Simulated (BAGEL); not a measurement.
# FCI/STO-3G (density fitting with qzvpp-jkfit) run of BH3 (borane)

What is the electronic atomisation energy of BH3 (borane) at FCI/STO-3G (density fitting with qzvpp-jkfit)? 

Program for the calculation: BAGEL 1.2.2.

15 further runs of the same task are left out: 15 set aside as unsound or not needed.

### 1 The molecule

BH3 has 4 atoms, charge 0, and is taken as a singlet. As SMILES, `B`. The shape is that of a PBE0-D4/def2-TZVP optimisation.

Bond lengths: B1–H2 1.193 Å, B1–H3 1.193 Å, B1–H4 1.193 Å. Angles: H2–B1–H3 120.0°, H2–B1–H4 120.0°, H3–B1–H4 120.0°.

### 2 The energy at FCI/STO-3G (density fitting with qzvpp-jkfit)

fci.json reads:

```json
{ "bagel" : [

{
  "title" : "molecule",
  "basis" : "sto-3g",
  "df_basis" : "qzvpp-jkfit",
  "angstrom" : true,
  "geometry" : [
    { "atom" : "B", "xyz" : [       0.013900,      -0.015100,      -0.005100 ] },
    { "atom" : "H", "xyz" : [       0.982200,       0.381700,       0.568800 ] },
    { "atom" : "H", "xyz" : [      -0.276200,      -1.171800,       0.043000 ] },
    { "atom" : "H", "xyz" : [      -0.664400,       0.744900,      -0.626900 ] }
  ]
},

{
  "title" : "hf"
},

{
  "title" : "fci",
  "nstate" : 1,
  "ncore" : 1
}

]}
```

The run is started by

```
$ BAGEL_NUM_THREADS=1 BAGEL fci.json > fci.out
```

The program printed:

```text
* using 1 threads per process

  ===============================================================
  ===============================================================

  *** Geometry ***

  { "atom" : "B", "xyz" : [      0.026267,     -0.028535,     -0.009638 ] },
  { "atom" : "H", "xyz" : [      1.856089,      0.721308,      1.074876 ] },
  { "atom" : "H", "xyz" : [     -0.521942,     -2.214381,      0.081258 ] },
  { "atom" : "H", "xyz" : [     -1.255534,      1.407657,     -1.184669 ] },

  Number of auxiliary basis functions:      129

  Since a DF basis is specified, we compute 2- and 3-index integrals:
    o Being stored without compression. Storage requirement is 0.000 GB

  Number of basis functions:        8
  Number of electrons      :        8

[... 16 lines left out ...]
    * SCF iteration converged.
[... 1 line left out ...]
    * Permanent dipole moment:
[... 16 lines left out ...]
  o single displacement lists (alpha)
      length:           525
  o single displacement lists (beta)
      length:           525
 Constructing space of all determinants that can formed by removing 1 electron from 3 alpha and 3 beta electrons.

 Space is made up of 4 determinants.
  o forming links

     guess   0:   closed 111....              open .......

  === FCI iteration ===

      0  0       -26.06872982     8.47e-03      0.00
      1  0       -26.11951473     2.11e-03      0.00
      2  0       -26.12180708     4.75e-04      0.00
[... 9 lines of this table left out ...]
     12  0 *     -26.12191663     2.96e-11      0.00

     * ci vector, state   0, <S^2> = 0.0000
       222....     0.9835931345
       22...2.    -0.0625090107
       2.2...2    -0.0624929975
       .222...    -0.0577737440

    * METHOD: FCI                                  0.01

  ===============================================================
```

It took 0.18 s on 1 thread of Arm Neoverse V2, shared host.

### 3 The B atom at the same level

job.json reads:

```json
{ "bagel" : [

{
  "title" : "molecule",
  "basis" : "sto-3g",
  "df_basis" : "qzvpp-jkfit",
  "angstrom" : true,
  "geometry" : [
    { "atom" : "B", "xyz" : [    0.000000,    0.000000,    0.000000 ] }
  ]
},
{
  "title" : "hf",
  "charge" : 1
},
{
  "title" : "fci",
  "nstate" : 1,
  "ncore" : 1,
  "nspin" : 1
}

]}
```

Run the same way, it converges to -24.18911 Eh (log not shown).

### 4 The H atom: the energy at UHF/STO-3G (density fitting with qzvpp-jkfit)

hf.json reads:

```json
{ "bagel" : [

{
  "title" : "molecule",
  "basis" : "sto-3g",
  "df_basis" : "qzvpp-jkfit",
  "angstrom" : true,
  "geometry" : [
    { "atom" : "H", "xyz" : [    0.000000,    0.000000,    0.000000 ] }
  ]
},
{
  "title" : "uhf",
  "nopen" : 1
},
{
  "title" : "print",
  "file" : "orbitals.molden",
  "orbitals" : true
}

]}
```

The run is started by

```
$ BAGEL_NUM_THREADS=1 BAGEL hf.json > hf.out
```

The program printed:

```text
* using 1 threads per process

  ===============================================================
  ===============================================================

  *** Geometry ***

  { "atom" : "H", "xyz" : [      0.000000,      0.000000,      0.000000 ] },

  Number of auxiliary basis functions:       18

  Since a DF basis is specified, we compute 2- and 3-index integrals:
    o Being stored without compression. Storage requirement is 0.000 GB

  Number of basis functions:        1
  Number of electrons      :        1

    * METHOD: MOLECULE                             0.01

  *** Open-shell HF ***

  === Nuclear Repulsion ===
     0.0000000000

      * DIIS with orbital gradients will be used.

  === UHF iteration (sto-3g) ===
      0         -0.46658185          0.00000000           0.00
    * SCF iteration converged.

    * S^2 (UHF) is 0.7500

    * Permanent dipole moment:
           (    0.000000,     0.000000,     0.000000) a.u.

    * METHOD: UHF                                  0.01

    * METHOD: PRINT                                0.00

  ===============================================================
```

Run time: 0.14 s. Hardware: 1 thread of Arm Neoverse V2, shared host.

### 5 Outcome

Level: FCI/STO-3G (density fitting with qzvpp-jkfit), 1 core orbital frozen.

| quantity | value |
| --- | --- |
| molecule: total energy | -26.12192 Eh |
| B atom: total energy | -24.18911 Eh |
| H atom: total energy | -0.46658 Eh |
| H atom: dipole moment | 0.00 D |
| H atom: ⟨S²⟩ | 0.750 |
| electronic atomisation energy | 14.505 eV |

**Reading.** Taking the molecule apart into free atoms costs 14.51 eV (335 kcal/mol), before zero-point energy and without spin-orbit coupling. In a minimal basis such a difference can be off by several eV, whatever the method.
